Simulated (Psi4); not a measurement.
# B2PLYP/def2-SVP (density fitting for correlation) run of GeF4 (tetrafluorogermane)

What is the energy change on altering one bond length of GeF4 (tetrafluorogermane) at B2PLYP/def2-SVP (density fitting for correlation)? 

Program for the calculation: Psi4 1.11.

4 further runs of the same task are left out: 4 that didn't finish.

### Step 1. The molecule

GeF4 has 5 atoms, charge 0, and is taken as a singlet. SMILES: `[F][Ge]([F])([F])[F]`. Geometry: relaxed at PBE0-D4/def2-TZVP.

Bond lengths: F1–Ge2 1.691 Å, Ge2–F3 1.691 Å, Ge2–F4 1.692 Å, Ge2–F5 1.691 Å. Angles: F1–Ge2–F3 109.5°, F1–Ge2–F4 109.5°, F1–Ge2–F5 109.5°, F3–Ge2–F4 109.5°, F3–Ge2–F5 109.5°, F4–Ge2–F5 109.5°.

### Step 2. The energy at B2PLYP/def2-SVP (density fitting for correlation)

Contents of f4ge.xyz:

```xyz
5
F4Ge
F     -0.454480     0.095450     1.626500
Ge     0.000000     0.000000     0.000000
F      1.278170    -1.095570    -0.164850
F     -1.316060    -0.525960    -0.923330
F      0.492370     1.526090    -0.538320
```

Contents of run.py:

```python
import numpy as np
from ase.calculators.psi4 import Psi4
from ase.io import read

atoms = read('f4ge.xyz')
calc = Psi4(atoms=atoms, method='b2plyp', basis='def2-SVP', memory='2200MB', num_threads=1, charge=0, multiplicity=1, label='f4ge')
calc.psi4.set_options({'puream': True, 'e_convergence': 1e-09, 'd_convergence': 1e-08, 'scf_type': 'pk', 'dft_radial_points': 99, 'dft_spherical_points': 590, 'num_frozen_docc': 13})
atoms.calc = calc

print(f'energy: {atoms.get_potential_energy():.6f} eV')
```

On the command line:

```sh
$ python run.py
```

f4ge.dat:

```text
[...]
  Running in c1 symmetry.
[...]
  Nuclear repulsion =  453.504144493716979
[...]
  Multiplicity = 1
[...]
  Nalpha       = 34
  Nbeta        = 34
[...]
    Number of basis functions: 88
[...]
   @RKS iter   1: -2474.07412040275494   -3.06997e+00   2.45728e-02 DIIS/ADIIS
[...]
   @RKS iter   9: -2474.96555329977627   -2.00089e-11   4.20325e-09 DIIS
[...]
    Orbital Energies [Eh]
    ---------------------
    Doubly Occupied:
       1A   -401.568909     2A    -50.884899     3A    -45.238970
       4A    -45.238970     5A    -45.238969     6A    -25.396365
       7A    -25.396320     8A    -25.396320     9A    -25.396318
      10A     -6.770296    11A     -4.863834    12A     -4.863833
      13A     -4.863833    14A     -1.558538    15A     -1.558537
      16A     -1.558536    17A     -1.540252    18A     -1.540251
      19A     -1.387005    20A     -1.339922    21A     -1.339920
      22A     -1.339917    23A     -0.718093    24A     -0.621033
      25A     -0.621031    26A     -0.621028    27A     -0.567224
      28A     -0.567220    29A     -0.553345    30A     -0.553344
      31A     -0.553343    32A     -0.541233    33A     -0.541233
      34A     -0.541232
[...]
  @RKS Final Energy: -2474.96555329977627
   => Energetics <=
    Nuclear Repulsion Energy =            453.5041444937169786
    One-Electron Energy =               -4353.4205919398409605
    Two-Electron Energy =                1482.6648382311386740
    DFT Exchange-Correlation Energy =     -57.7139440847908105
    Empirical Dispersion Energy =           0.0000000000000000
    VV10 Nonlocal Energy =                  0.0000000000000000
    Total Energy =                      -2474.9655532997762748
[...]
 Multipole Moments:
 ------------------------------------------------------------------------------------
     Multipole            Electronic (a.u.)      Nuclear  (a.u.)        Total (a.u.)
 ------------------------------------------------------------------------------------
 L = 1.  Multiply by 2.5417464519 to convert [e a0] to [Debye]
 Dipole X            :          0.0000040            0.0000000            0.0000040
 Dipole Y            :         -0.0000112            0.0000072           -0.0000039
 Dipole Z            :          0.0000047            0.0000000            0.0000047
 Magnitude           :                                                    0.0000073
[...]
```

On the terminal:

```text
energy: -67355.776191 eV
```

It took 17 s on 1 thread of AMD EPYC 7R43 (Zen 3), shared host; peak memory 0.86 GiB.

### Step 3. The distorted shape, same level

Contents of job.py:

```python
import psi4

psi4.set_memory('2200 MB')
psi4.set_num_threads(1)
psi4.set_output_file('f4ge.out', False)

geom = psi4.geometry("""
0 1
F     -0.646188     0.259770     1.651225
Ge    -0.191708     0.164320     0.024725
F      1.278170    -1.095570    -0.164850
F     -1.507768    -0.361640    -0.898605
F      0.300662     1.690410    -0.513595
symmetry c1
""")

psi4.set_options({
    'basis': 'def2-SVP',
    'reference': 'rks',
    'puream': True,
    'e_convergence': 1e-09,
    'd_convergence': 1e-08,
    'scf_type': 'pk',
    'dft_radial_points': 99,
    'dft_spherical_points': 590,
    'num_frozen_docc': 13,
})

E = psi4.energy('b2plyp')
print(f'b2plyp energy: {E:.10f} Eh')
for k, v in sorted(psi4.core.scalar_variables().items()):
    print(f'{k:45s} {v:18.10f}')
```

On the command line:

```sh
$ python job.py
```

f4ge.out:

```text
[...]
  Running in c1 symmetry.
[...]
  Nuclear repulsion =  438.452774520433991
[...]
  Multiplicity = 1
[...]
  Nalpha       = 34
  Nbeta        = 34
[...]
    Number of basis functions: 88
[...]
   @RKS iter   1: -2474.05257685452534   -3.34716e+00   2.44089e-02 DIIS/ADIIS
[...]
   @RKS iter  10: -2474.93635456676338   -2.18279e-11   5.24196e-09 DIIS
[...]
    Orbital Energies [Eh]
    ---------------------
    Doubly Occupied:
       1A   -401.588854     2A    -50.904037     3A    -45.258848
       4A    -45.257878     5A    -45.257878     6A    -25.409666
       7A    -25.409633     8A    -25.409632     9A    -25.362140
      10A     -6.786101    11A     -4.879382    12A     -4.879382
      13A     -4.879263    14A     -1.573341    15A     -1.573340
      16A     -1.562942    17A     -1.555244    18A     -1.555243
      19A     -1.387742    20A     -1.351641    21A     -1.351637
      22A     -1.285206    23A     -0.719317    24A     -0.624669
      25A     -0.624666    26A     -0.606404    27A     -0.572774
      28A     -0.572772    29A     -0.559782    30A     -0.559780
      31A     -0.552556    32A     -0.524360    33A     -0.503167
      34A     -0.503167
[...]
  @RKS Final Energy: -2474.93635456676338
   => Energetics <=
    Nuclear Repulsion Energy =            438.4527745204339908
    One-Electron Energy =               -4323.0414546214160509
    Two-Electron Energy =                1467.3269241889950081
    DFT Exchange-Correlation Energy =     -57.6745986547761831
    Empirical Dispersion Energy =           0.0000000000000000
    VV10 Nonlocal Energy =                  0.0000000000000000
    Total Energy =                      -2474.9363545667633844
[...]
 Multipole Moments:
 ------------------------------------------------------------------------------------
     Multipole            Electronic (a.u.)      Nuclear  (a.u.)        Total (a.u.)
 ------------------------------------------------------------------------------------
 L = 1.  Multiply by 2.5417464519 to convert [e a0] to [Debye]
 Dipole X            :         -0.4116377            0.1385687           -0.2730690
 Dipole Y            :          0.3528113           -0.1187651            0.2340462
 Dipole Z            :          0.0530970           -0.0178715            0.0352255
 Magnitude           :                                                    0.3613656
[...]
```

Standard output:

```text
b2plyp energy: -2475.2542971944 Eh
B2PLYP DOUBLE-HYBRID CORRECTION ENERGY             -0.3179426277
B2PLYP TOTAL ENERGY                             -2475.2542971944
CURRENT ENERGY                                  -2475.2542971944
CURRENT REFERENCE ENERGY                        -2474.9363545668
DD SOLVATION ENERGY                                 0.0000000000
DFT FUNCTIONAL TOTAL ENERGY                     -2474.9363545668
DFT TOTAL ENERGY                                -2475.2542971944
DFT VV10 ENERGY                                     0.0000000000
DFT XC ENERGY                                     -57.6745986548
DOUBLE-HYBRID CORRECTION ENERGY                    -0.3179426277
GRID ELECTRONS ALPHA                               33.9999971550
GRID ELECTRONS BETA                                33.9999971550
GRID ELECTRONS TOTAL                               67.9999943099
NUCLEAR REPULSION ENERGY                          438.4527745204
ONE-ELECTRON ENERGY                             -4323.0414546214
PCM POLARIZATION ENERGY                             0.0000000000
PE ENERGY                                           0.0000000000
SCF ITERATION ENERGY                            -2474.9363545668
SCF ITERATIONS                                     10.0000000000
SCF TOTAL ENERGY                                -2474.9363545668
TWO-ELECTRON ENERGY                              1467.3269241890
XC GRID RADIAL POINTS                              99.0000000000
XC GRID SPHERICAL POINTS                          590.0000000000
XC GRID TOTAL POINTS                           280519.0000000000
```

It took 15 s on 1 thread of AMD EPYC 7R43 (Zen 3), shared host; peak memory 0.81 GiB.

### Step 4. Summary of results

Level: B2PLYP/def2-SVP (density fitting for correlation), 13 core orbitals frozen.

| quantity | value |
| --- | --- |
| first shape: total energy | -2475.27914 Eh |
| first shape: HOMO energy (SCF part's orbitals) | -14.73 eV |
| first shape: LUMO energy (SCF part's orbitals) | -0.18 eV |
| first shape: HOMO–LUMO gap (SCF part's orbitals) | 14.54 eV |
| distorted shape: total energy | -2475.25430 Eh |
| distorted shape: HOMO energy (SCF part's orbitals) | -13.69 eV |
| distorted shape: LUMO energy (SCF part's orbitals) | -1.33 eV |
| distorted shape: HOMO–LUMO gap (SCF part's orbitals) | 12.36 eV |
| energy change with the Ge2–F3 bond stretched from 1.691 to 1.945 Å | 0.676 eV |

In words: With the Ge2–F3 bond stretched from 1.691 to 1.945 Å the energy rises by 0.68 eV (15.6 kcal/mol). The first shape isn't relaxed at this level, so the change isn't measured from a minimum.
